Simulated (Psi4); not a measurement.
# BiH2Cl (SMILES [H][Bi]([H])[Cl]) at FNO-CCSD(T)/def2-SVPD (core potential)

Aim: the energy difference between two shapes of BiH2Cl at FNO-CCSD(T)/def2-SVPD (core potential), from 2 runs. 

The results are computed with Psi4 1.11.

2 further runs of the same task are left out: 2 set aside as unsound or not needed.

## Step 1: The system as given

The species is BiH2Cl (4 atoms), meant as a singlet with charge 0. As SMILES, `[H][Bi]([H])[Cl]`. Geometry: a GFN2-xTB (4 decimals) relaxation, a rough one for these elements and not checked as a minimum.

Bond lengths: Bi1–Cl4 2.502 Å, Bi1–H2 1.771 Å, Bi1–H3 1.770 Å. Angles: H2–Bi1–Cl4 91.9°, H3–Bi1–Cl4 92.0°, H2–Bi1–H3 87.7°.

## Step 2: A single-point energy at FNO-CCSD(T)/def2-SVPD (core potential)

The input, biclh2.sdf:

```

     RDKit          3D

  4  3  0  0  0  0  0  0  0  0999 V2000
    0.0738    0.1408    0.8578 Bi  0  0  0  0  0  3  0  0  0  0  0  0
    1.5141    0.1354   -0.1725 H   0  0  0  0  0  0  0  0  0  0  0  0
   -0.5889    1.3988   -0.1965 H   0  0  0  0  0  0  0  0  0  0  0  0
   -0.9989   -1.6750   -0.4888 Cl  0  0  0  0  0  0  0  0  0  0  0  0
  2  1  1  0
  3  1  1  0
  4  1  1  0
M  END
$$$$
```

The input, job.py:

```python
import psi4
from rdkit import Chem

psi4.set_memory('1600 MB')
psi4.set_num_threads(1)
psi4.core.set_output_file('run.log', False)

rd = Chem.SDMolSupplier('biclh2.sdf', removeHs=False, sanitize=False)[0]
xyz = rd.GetConformer().GetPositions()
atoms = '\n'.join(f'{a.GetSymbol()} {x:.4f} {y:.4f} {z:.4f}' for a, (x, y, z) in zip(rd.GetAtoms(), xyz))
geom = psi4.geometry('0 1\n' + atoms + '\nsymmetry c1')

options = {'basis': 'def2-SVPD', 'scf_type': 'pk', 'num_frozen_docc': 9}
psi4.set_options(options)

e_tot, wfn = psi4.energy('fno-ccsd(t)', molecule=geom, return_wfn=True)
print(f'fno-ccsd(t) energy: {e_tot:.10f} Eh')
for k, v in sorted(psi4.core.scalar_variables().items()):
    print(f'{k:45s} {v:18.10f}')
```

On the command line:

```
$ python job.py
```

run.log:

```text
[...]
    !!!  WARNING: ECP capability is in beta. Please check occupations closely.  !!!
[...]
  Running in c1 symmetry.
[...]
  Nuclear repulsion =  102.431798999032381
[...]
  Multiplicity = 1
[...]
  Nalpha       = 21
  Nbeta        = 21
[...]
    Number of basis functions: 75
[...]
   @RHF iter   1:  -674.01210788129652   -1.81522e+00   4.90858e-03 ADIIS/DIIS
[...]
   @RHF iter  12:  -674.08625097934294   -2.50111e-12   2.48981e-09 DIIS
[...]
    Orbital Energies [Eh]
    ---------------------
    Doubly Occupied:
       1A   -104.767814     2A    -10.527108     3A     -8.001605
       4A     -7.999290     5A     -7.999224     6A     -6.733619
       7A     -4.315469     8A     -4.310428     9A     -4.306311
      10A     -1.374837    11A     -1.369128    12A     -1.363655
      13A     -1.363497    14A     -1.356681    15A     -1.041881
      16A     -0.790274    17A     -0.478789    18A     -0.474496
      19A     -0.445922    20A     -0.420182    21A     -0.384125
[...]
  @RHF Final Energy:  -674.08625097934294
   => Energetics <=
    Nuclear Repulsion Energy =            102.4317989990323809
    One-Electron Energy =               -1213.3874269471659773
    Two-Electron Energy =                 436.8693769687905615
    Total Energy =                       -674.0862509793429354
[...]
 Multipole Moments:
 ------------------------------------------------------------------------------------
     Multipole            Electronic (a.u.)      Nuclear  (a.u.)        Total (a.u.)
 ------------------------------------------------------------------------------------
 L = 1.  Multiply by 2.5417464519 to convert [e a0] to [Debye]
 Dipole X            :         21.7657564          -21.1401260            0.6256304
 Dipole Y            :         36.9505102          -35.8843112            1.0661990
 Dipole Z            :         32.4078427          -31.3265837            1.0812590
 Magnitude           :                                                    1.6423504
[...]
      * MP2 total energy:                   -674.364271004664
[...]
      * MP2 total energy:                   -674.364271004664
[...]
      * MP3 total energy:                   -674.390820758011
[...]
      * CCSD total energy:                  -674.395082810971
[...]
      * CCSD(T) total energy                -674.404236774725
[...]
```

Run time: 21 s. Hardware: 1 thread of AMD EPYC 7R43 (Zen 3), shared host; peak memory 0.44 GiB.

## Step 3: The distorted shape

The input, biclh2_ase.py:

```python
import numpy as np
from ase.calculators.psi4 import Psi4
from ase import Atoms

atoms = Atoms(['Bi', 'H', 'H', 'Cl'], positions=[
    [0.084858, 0.123560, 0.874855],
    [1.468204, 0.119349, -0.100759],
    [-0.618377, 1.350847, -0.095709],
    [-1.062934, -1.668057, -0.290858],
])
calc = Psi4(atoms=atoms, method='fno-ccsd(t)', basis='def2-SVPD', memory='1600MB', num_threads=1, charge=0, multiplicity=1, label='psi4-calc')
calc.psi4.set_options({'scf_type': 'pk', 'num_frozen_docc': 9})
atoms.calc = calc

print(f'energy: {atoms.get_potential_energy():.6f} eV')
```

On the command line:

```
$ python biclh2_ase.py
```

psi4-calc.dat:

```text
[...]
    !!!  WARNING: ECP capability is in beta. Please check occupations closely.  !!!
[...]
  Running in c1 symmetry.
[...]
  Nuclear repulsion =  105.625823440053580
[...]
  Multiplicity = 1
[...]
  Nalpha       = 21
  Nbeta        = 21
[...]
    Number of basis functions: 75
[...]
   @RHF iter   1:  -674.00647256896536   -1.66455e+00   4.96756e-03 ADIIS/DIIS
[...]
   @RHF iter  11:  -674.08168521035168   -1.75078e-11   9.76756e-09 DIIS
[...]
    Orbital Energies [Eh]
    ---------------------
    Doubly Occupied:
       1A   -104.773200     2A    -10.533509     3A     -8.008088
       4A     -8.005583     5A     -8.005503     6A     -6.726393
       7A     -4.308553     8A     -4.303592     9A     -4.299118
      10A     -1.370926    11A     -1.364559    12A     -1.357671
      13A     -1.356986    14A     -1.349913    15A     -1.054449
      16A     -0.797626    17A     -0.492359    18A     -0.486280
      19A     -0.453872    20A     -0.427656    21A     -0.375163
[...]
  @RHF Final Energy:  -674.08168521035168
   => Energetics <=
    Nuclear Repulsion Energy =            105.6258234400535798
    One-Electron Energy =               -1219.7130222873636285
    Two-Electron Energy =                 440.0055136369583124
    Total Energy =                       -674.0816852103516794
[...]
 Multipole Moments:
 ------------------------------------------------------------------------------------
     Multipole            Electronic (a.u.)      Nuclear  (a.u.)        Total (a.u.)
 ------------------------------------------------------------------------------------
 L = 1.  Multiply by 2.5417464519 to convert [e a0] to [Debye]
 Dipole X            :         23.5094595          -22.8576806            0.6517789
 Dipole Y            :         36.4005021          -35.4264917            0.9740104
 Dipole Z            :         28.1363753          -27.3400603            0.7963150
 Magnitude           :                                                    1.4169085
[...]
      * MP2 total energy:                   -674.359333624901
[...]
      * MP2 total energy:                   -674.359333624901
[...]
      * MP3 total energy:                   -674.385336947978
[...]
      * CCSD total energy:                  -674.389155069707
[...]
      * CCSD(T) total energy                -674.397968992266
[...]
```

Standard output:

```text
energy: -18351.303468 eV
```

It took 25 s on 1 thread of AMD EPYC 7R43 (Zen 3), shared host; peak memory 0.43 GiB.

## Step 4: Summary of results

At FNO-CCSD(T)/def2-SVPD (core potential), 9 core orbitals frozen:

| quantity | value |
| --- | --- |
| first shape: total energy | -674.40424 Eh |
| first shape: HOMO energy (Hartree–Fock orbitals) | -10.45 eV |
| first shape: LUMO energy (Hartree–Fock orbitals) | 0.75 eV |
| first shape: HOMO–LUMO gap (Hartree–Fock orbitals) | 11.20 eV |
| first shape: correlation energy (9 core orbitals frozen) | -318.0 mEh |
| first shape: (T) correction | -9.15 mEh |
| first shape: T1 diagnostic | 0.011 |
| distorted shape: total energy | -674.39797 Eh |
| distorted shape: HOMO energy (Hartree–Fock orbitals) | -10.21 eV |
| distorted shape: LUMO energy (Hartree–Fock orbitals) | 1.06 eV |
| distorted shape: HOMO–LUMO gap (Hartree–Fock orbitals) | 11.27 eV |
| distorted shape: correlation energy (9 core orbitals frozen) | -316.3 mEh |
| distorted shape: (T) correction | -8.81 mEh |
| distorted shape: T1 diagnostic | 0.010 |
| energy change with the atoms displaced | 0.171 eV |

What this shows: With the atoms displaced the energy rises by 0.17 eV (3.9 kcal/mol). The first shape isn't relaxed at this level, so the change isn't measured from a minimum. The triples (first shape) make up 2.9 % of the correlation energy. The triples (distorted shape) make up 2.8 % of the correlation energy.
